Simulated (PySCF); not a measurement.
**C₃H₁₀BPSi: NMR shifts at several levels of theory**

How much do the NMR shifts of C₃H₁₀BPSi (`BP[SiH2]C(=C)C`) depend on the level of theory, and what does each level cost?

Programs: PySCF 2.14.0, with density-fitted response routines of our own. Each step states its level of theory. These are calculated values for one molecule in the gas phase, unless marked as measured. Atoms count from 0, in the outputs and in this text.

## Step 1: The molecule as given

16 atoms, charge 0, multiplicity 1; geometry from: GFN2-xTB.

Bonds of the start (Å): B0–P1 1.83, P1–Si2 2.24, Si2–C3 1.89, C3–C4 1.33, C3–C5 1.50, B0–H6 1.17, B0–H7 1.17, P1–H8 1.38, Si2–H9 1.47, Si2–H10 1.47, C4–H11 1.08, C4–H12 1.08, C5–H13 1.09, C5–H14 1.09, C5–H15 1.09.

## Step 2: Relaxing the molecule at PBE0-D3(BJ)/def2-SVP

What the job is given:

```
{"job": {"xc": "PBE0", "basis": "def2-SVP", "d3": "d3bj", "grid": 1, "kind": "geom"}, "charge": 0, "multiplicity": 1}
B      2.391197     0.357372     1.337981
P      1.712029     1.325390    -0.055414
Si     0.315105    -0.015308    -1.173642
C     -1.084188    -0.443561     0.023894
C     -1.491319    -1.689199     0.227561
C     -1.695407     0.712456     0.754088
H      1.636739    -0.132674     2.087675
H      3.539529     0.337281     1.554277
H      2.761878     1.405682    -0.944380
H     -0.165686     0.800945    -2.297046
H      0.938408    -1.243616    -1.689053
H     -1.056852    -2.524688    -0.294899
H     -2.280487    -1.928103     0.925316
H     -2.441498     0.381443     1.474179
H     -0.919599     1.271934     1.278864
H     -2.167449     1.393590     0.046672
```

The program printed:

```text
step   0  E = -775.26796019  max force = 0.018709
step   1  E = -775.27337420  max force = 0.003306
step   2  E = -775.27352173  max force = 0.000719
step   3  E = -775.27358415  max force = 0.000929
step   4  E = -775.27363604  max force = 0.001187
step   5  E = -775.27368920  max force = 0.000903
step   6  E = -775.27372283  max force = 0.000705
step   7  E = -775.27373550  max force = 0.000538
step   8  E = -775.27374117  max force = 0.000564
step   9  E = -775.27374360  max force = 0.000388
optimisation converged
```

Run time: 64 s. Hardware: 1 thread, shared host.

Step by step:

| step | energy from step 0 (eV) | largest force component (eV/Å) |
| --- | --- | --- |
| 0 | 0.0000 | 0.9621 |
| 1 | -0.1473 | 0.1700 |
| 2 | -0.1513 | 0.0370 |
| 3 | -0.1530 | 0.0478 |
| 4 | -0.1544 | 0.0610 |
| 5 | -0.1559 | 0.0464 |
| 6 | -0.1568 | 0.0363 |
| 7 | -0.1572 | 0.0277 |
| 8 | -0.1573 | 0.0290 |
| 9 | -0.1574 | 0.0200 |

Distances of close pairs at the start and the end, largest changes first:

| bond | before (Å) | after (Å) | change (Å) |
| --- | --- | --- | --- |
| P1–H8 | 1.378 | 1.419 | +0.041 |
| B0–H7 | 1.169 | 1.206 | +0.038 |
| B0–H6 | 1.171 | 1.207 | +0.036 |
| Si2–H9 | 1.470 | 1.496 | +0.026 |
| Si2–H10 | 1.471 | 1.493 | +0.023 |
| B0–P1 | 1.828 | 1.848 | +0.020 |
| C4–H11 | 1.077 | 1.094 | +0.018 |
| C4–H12 | 1.080 | 1.097 | +0.017 |

The end geometry stands in the next job.

| at the end point | value |
| --- | --- |
| point group (found at 0.08 Å tolerance) | C1 |
| rotational constants (GHz, main isotopes) | 3.319, 1.304, 1.272 |
| dipole moment (D) | 1.12 |

## Step 3: Nuclear shieldings: PBE0/STO-3G

What the job is given:

```
{"job": {"kind": "nmr", "xc": "PBE0", "basis": "STO-3G", "pop": true}, "charge": 0, "multiplicity": 1}
B      2.536819     0.261057     1.091294
P      1.773042     1.381564    -0.163894
Si     0.196481     0.211881    -1.265796
C     -1.183247    -0.102398    -0.035290
C     -1.479371    -1.367817     0.295211
C     -1.892291     1.080203     0.557857
H      1.805404    -0.441111     1.747029
H      3.715650     0.331609     1.337824
H      2.770109     1.701076    -1.121564
H     -0.254023     1.083178    -2.395317
H      0.700987    -1.079582    -1.820896
H     -0.948328    -2.221754    -0.136779
H     -2.271563    -1.599223     1.018208
H     -2.678629     0.770466     1.263057
H     -1.185046     1.735029     1.093574
H     -2.357028     1.700939    -0.226144
```

Method: GIAO PBE0/STO-3G NMR shielding, non-relativistic, gas phase.

The program printed:

```text
coarse grid: 13792 points
cycle   1  E = -766.6652172607  dE = -1.033e-01  |g| = 2.343e-01  |ddm| = 4.726e+00
cycle   2  E = -766.6728305853  dE = -7.613e-03  |g| = 2.035e-01  |ddm| = 6.993e-01
cycle   3  E = -766.6862105664  dE = -1.338e-02  |g| = 6.329e-02  |ddm| = 3.490e-01
cycle   4  E = -766.6874226383  dE = -1.212e-03  |g| = 1.587e-02  |ddm| = 9.640e-02
cycle   5  E = -766.6874931129  dE = -7.047e-05  |g| = 5.037e-03  |ddm| = 2.440e-02
cycle   6  E = -766.6875035827  dE = -1.047e-05  |g| = 5.068e-04  |ddm| = 9.390e-03
cycle   7  E = -766.6875036954  dE = -1.127e-07  |g| = 8.241e-05  |ddm| = 1.071e-03
final grid: 122408 points
cycle   8  E = -766.6542735586  dE = -3.488e-06  |g| = 5.175e-03  |ddm| = 1.748e-02
cycle   9  E = -766.6542686156  dE =  4.943e-06  |g| = 6.136e-03  |ddm| = 1.936e-02
cycle  10  E = -766.6542842543  dE = -1.564e-05  |g| = 5.112e-04  |ddm| = 1.122e-02
cycle  11  E = -766.6542843560  dE = -1.017e-07  |g| = 3.226e-05  |ddm| = 8.626e-04
cycle  12  E = -766.6542843562  dE = -2.237e-10  |g| = 2.480e-05  |ddm| = 7.581e-05
converged SCF energy = -766.6542843562

GIAO shielding tensors (ppm)
atom      isotropic    diamagn.    paramagn.     s11        s22        s33       span
  0 B       36.929     200.640    -163.711    -79.245     27.985    162.047    241.292
  1 P      655.322     959.592    -304.270    507.355    701.012    757.600    250.245
  2 Si     554.094     872.582    -318.488    520.115    546.319    595.848     75.733
  3 C      119.690     255.703    -136.013     29.395    105.721    223.956    194.561
  4 C      121.234     254.957    -133.722     27.961    137.597    198.145    170.184
  5 C      208.258     244.892     -36.634    198.643    200.014    226.118     27.475
  6 H       25.367      34.598      -9.231     16.255     28.014     31.833     15.577
  7 H       25.202      30.152      -4.950     17.507     28.500     29.598     12.091
  8 H       30.943      30.763       0.180     25.931     28.522     38.377     12.446
  9 H       30.159      31.923      -1.764     26.716     27.308     36.453      9.737
 10 H       30.272      33.777      -3.505     26.386     28.002     36.427     10.041
 11 H       27.079      33.581      -6.502     23.959     25.164     32.113      8.154
 12 H       27.042      31.676      -4.634     23.547     25.474     32.105      8.558
 13 H       30.767      30.099       0.668     25.834     28.370     38.098     12.263
 14 H       30.908      31.731      -0.824     25.323     30.650     36.750     11.427
 15 H       31.047      29.856       1.191     26.167     29.093     37.883     11.716
```

Wall time 3.7 s (1 thread, shared host).

The references, computed at this level on geometries of the same kind, shield at (ppm): 1H TMS 32.60, 13C TMS 234.7, 29Si TMS 517.6, 31P PH3 704.7, 11B BF3·OEt2 128.7. Their shielding less the atom's gives the shift. The references are single molecules in the gas phase, so shifts against H2O, NH3, PH3, H3PO4 or CFCl3 are not on the usual liquid scales and can be off by tens of ppm. Atoms listed in one row are averaged.

| atoms | environment | σ (ppm) | δ (ppm) |
| --- | --- | --- | --- |
| C3 | fully substituted alkene carbon | 119.7 | 115.0 |
| C4 | terminal =CH2 carbon | 121.2 | 113.5 |
| C5 | allylic methyl carbon | 208.3 | 26.4 |
| H6, H7 | hydrogen on a boron bonded to P | 25.28 | 7.32 |
| H12 | hydrogen on a terminal =CH2 carbon | 27.04 | 5.56 |
| H11 | hydrogen on a terminal =CH2 carbon | 27.08 | 5.53 |
| H9, H10 | hydrogen on a silicon bonded to C, P | 30.22 | 2.39 |
| H13, H14, H15 | hydrogen on an allylic methyl carbon | 30.91 | 1.70 |
| H8 | hydrogen on a phosphorus bonded to B, Si | 30.94 | 1.66 |
| B0 | boron bonded to P, 2 H | 36.9 | 91.8 |
| P1 | phosphorus bonded to B, Si, H | 655.3 | 49.3 |
| Si2 | silicon bonded to C, P, 2 H | 554.1 | -36.5 |

Charges from the same density, by scheme (e):

| atoms | Mulliken | IAO | Hirshfeld | ESP fit |
| --- | --- | --- | --- | --- |
| B0 | -0.06 | -0.19 | 0.04 | 0.20 |
| P1 | 0.11 | 0.09 | 0.04 | -0.19 |
| Si2 | 0.49 | 0.58 | 0.35 | 0.40 |
| C3 | -0.15 | -0.25 | -0.08 | 0.11 |
| C4 | -0.17 | -0.26 | -0.07 | -0.35 |
| C5 | -0.24 | -0.40 | -0.04 | -0.41 |

Mayer bond orders: B0–P1 1.37, P1–Si2 0.86, Si2–C3 0.91, C3–C4 1.94, C3–C5 1.01.

## Step 4: Shielding tensors: PBE0/6-31G

Same as in step 3 but for these lines:

```diff
@@ -1,2 +1,2 @@
-{"job": {"kind": "nmr", "xc": "PBE0", "basis": "STO-3G", "pop": true}, "charge": 0, "multiplicity": 1}
+{"job": {"kind": "nmr", "xc": "PBE0", "basis": "6-31G", "pop": true}, "charge": 0, "multiplicity": 1}
 B      2.536819     0.261057     1.091294
```

Method: GIAO PBE0/6-31G NMR shielding, non-relativistic, gas phase.

The program printed:

```text
coarse grid: 13792 points
cycle   1  E = -775.4597581222  dE =  3.031e-01  |g| = 3.263e-01  |ddm| = 3.512e+00
cycle   2  E = -775.4580875832  dE =  1.671e-03  |g| = 3.406e-01  |ddm| = 9.528e-01
cycle   3  E = -775.4947434143  dE = -3.666e-02  |g| = 2.426e-02  |ddm| = 5.175e-01
cycle   4  E = -775.4948526581  dE = -1.092e-04  |g| = 1.705e-02  |ddm| = 5.560e-02
cycle   5  E = -775.4949414910  dE = -8.883e-05  |g| = 4.329e-03  |ddm| = 2.402e-02
cycle   6  E = -775.4949464087  dE = -4.918e-06  |g| = 1.446e-03  |ddm| = 6.286e-03
final grid: 122408 points
cycle   7  E = -775.4312909278  dE = -1.119e-05  |g| = 7.379e-03  |ddm| = 2.292e-02
cycle   8  E = -775.4312811595  dE =  9.768e-06  |g| = 9.050e-03  |ddm| = 2.108e-02
cycle   9  E = -775.4313087032  dE = -2.754e-05  |g| = 9.335e-04  |ddm| = 1.282e-02
cycle  10  E = -775.4313089715  dE = -2.683e-07  |g| = 2.094e-04  |ddm| = 1.337e-03
cycle  11  E = -775.4313089831  dE = -1.158e-08  |g| = 6.332e-05  |ddm| = 3.226e-04
cycle  12  E = -775.4313089845  dE = -1.362e-09  |g| = 1.591e-05  |ddm| = 9.724e-05
cycle  13  E = -775.4313089845  dE = -9.186e-11  |g| = 2.740e-06  |ddm| = 3.026e-05
converged SCF energy = -775.4313089845

GIAO shielding tensors (ppm)
atom      isotropic    diamagn.    paramagn.     s11        s22        s33       span
  0 B       37.351     199.350    -161.999    -57.159     16.675    152.536    209.695
  1 P      534.541     970.607    -436.067    377.144    566.811    659.666    282.522
  2 Si     458.373     882.922    -424.549    414.913    450.801    509.405     94.492
  3 C       64.262     258.632    -194.370    -36.157     46.172    182.771    218.927
  4 C       67.697     256.309    -188.611    -36.256     85.849    153.498    189.754
  5 C      173.814     247.137     -73.323    159.980    163.746    197.714     37.734
  6 H       23.782      31.518      -7.737     15.035     26.871     29.439     14.404
  7 H       23.628      29.388      -5.760     15.901     27.322     27.661     11.761
  8 H       29.503      31.131      -1.629     24.765     26.809     36.935     12.170
  9 H       27.931      29.955      -2.024     24.708     25.618     33.466      8.758
 10 H       27.995      30.761      -2.766     24.360     26.110     33.515      9.155
 11 H       26.319      31.910      -5.591     23.081     24.821     31.055      7.974
 12 H       26.217      30.703      -4.486     22.792     25.691     30.168      7.376
 13 H       30.524      30.110       0.414     26.655     28.734     36.184      9.529
 14 H       29.903      29.485       0.418     24.804     30.673     34.232      9.427
 15 H       30.377      29.050       1.328     26.034     29.062     36.035     10.001
```

It took 7.8 s on 1 thread, shared host.

In short: δ C3 135.3, C4 131.8, C5 25.7, B0 75.8, H6 8.91, H12 6.40 ppm (means over like atoms).

## Step 5: Nuclear shieldings: PBE0/6-31G*

Same as in step 4 but for these lines:

```diff
@@ -1,2 +1,2 @@
-{"job": {"kind": "nmr", "xc": "PBE0", "basis": "6-31G", "pop": true}, "charge": 0, "multiplicity": 1}
+{"job": {"kind": "nmr", "xc": "PBE0", "basis": "6-31G*", "pop": true}, "charge": 0, "multiplicity": 1}
 B      2.536819     0.261057     1.091294
```

With the program's defaults for keys left out, this is: GIAO PBE0/6-31G* NMR shielding, non-relativistic, gas phase.

The program printed:

```text
coarse grid: 13792 points
cycle   1  E = -775.5436783517  dE =  2.203e-01  |g| = 3.492e-01  |ddm| = 3.448e+00
cycle   2  E = -775.5369627288  dE =  6.716e-03  |g| = 3.817e-01  |ddm| = 8.722e-01
cycle   3  E = -775.5814251853  dE = -4.446e-02  |g| = 3.620e-02  |ddm| = 5.129e-01
cycle   4  E = -775.5816928791  dE = -2.677e-04  |g| = 2.290e-02  |ddm| = 6.272e-02
cycle   5  E = -775.5818303575  dE = -1.375e-04  |g| = 6.710e-03  |ddm| = 2.634e-02
cycle   6  E = -775.5818420504  dE = -1.169e-05  |g| = 2.062e-03  |ddm| = 8.752e-03
cycle   7  E = -775.5818434157  dE = -1.365e-06  |g| = 3.451e-04  |ddm| = 2.747e-03
final grid: 122408 points
cycle   8  E = -775.5179495865  dE = -1.904e-05  |g| = 6.924e-03  |ddm| = 2.123e-02
cycle   9  E = -775.5179437397  dE =  5.847e-06  |g| = 8.192e-03  |ddm| = 1.684e-02
cycle  10  E = -775.5179641368  dE = -2.040e-05  |g| = 6.882e-04  |ddm| = 9.808e-03
cycle  11  E = -775.5179642723  dE = -1.355e-07  |g| = 2.283e-04  |ddm| = 9.460e-04
cycle  12  E = -775.5179642848  dE = -1.257e-08  |g| = 7.636e-05  |ddm| = 2.607e-04
cycle  13  E = -775.5179642865  dE = -1.700e-09  |g| = 2.431e-05  |ddm| = 1.173e-04
cycle  14  E = -775.5179642867  dE = -1.901e-10  |g| = 4.181e-06  |ddm| = 3.037e-05
converged SCF energy = -775.5179642867

GIAO shielding tensors (ppm)
atom      isotropic    diamagn.    paramagn.     s11        s22        s33       span
  0 B       35.476     199.194    -163.718    -60.207     16.725    149.908    210.115
  1 P      501.303     970.827    -469.524    367.208    515.261    621.440    254.232
  2 Si     432.866     883.704    -450.839    386.734    431.226    480.638     93.904
  3 C       62.184     252.663    -190.480    -36.823     42.954    180.419    217.242
  4 C       63.511     258.312    -194.801    -41.775     80.707    151.600    193.375
  5 C      170.000     250.062     -80.062    157.383    160.799    191.817     34.433
  6 H       23.685      31.868      -8.184     15.263     26.758     29.034     13.771
  7 H       23.416      28.881      -5.466     15.809     26.992     27.446     11.638
  8 H       28.586      29.968      -1.382     23.826     26.236     35.695     11.869
  9 H       27.018      29.854      -2.836     24.249     25.202     31.603      7.355
 10 H       26.952      31.187      -4.235     23.639     25.536     31.681      8.042
 11 H       26.044      32.365      -6.322     22.855     24.686     30.591      7.736
 12 H       25.967      30.461      -4.494     22.557     25.402     29.942      7.386
 13 H       30.069      29.743       0.327     26.454     28.776     34.978      8.525
 14 H       29.612      30.417      -0.805     25.064     30.302     33.470      8.406
 15 H       29.971      29.115       0.855     26.109     28.820     34.982      8.873
```

It took 14 s on 1 thread, shared host.

Key values: δ C3 132.0, C4 130.6, C5 24.1, B0 76.8, H6 8.41, H12 6.00 ppm (means over like atoms).

[end of part 1 of 2]
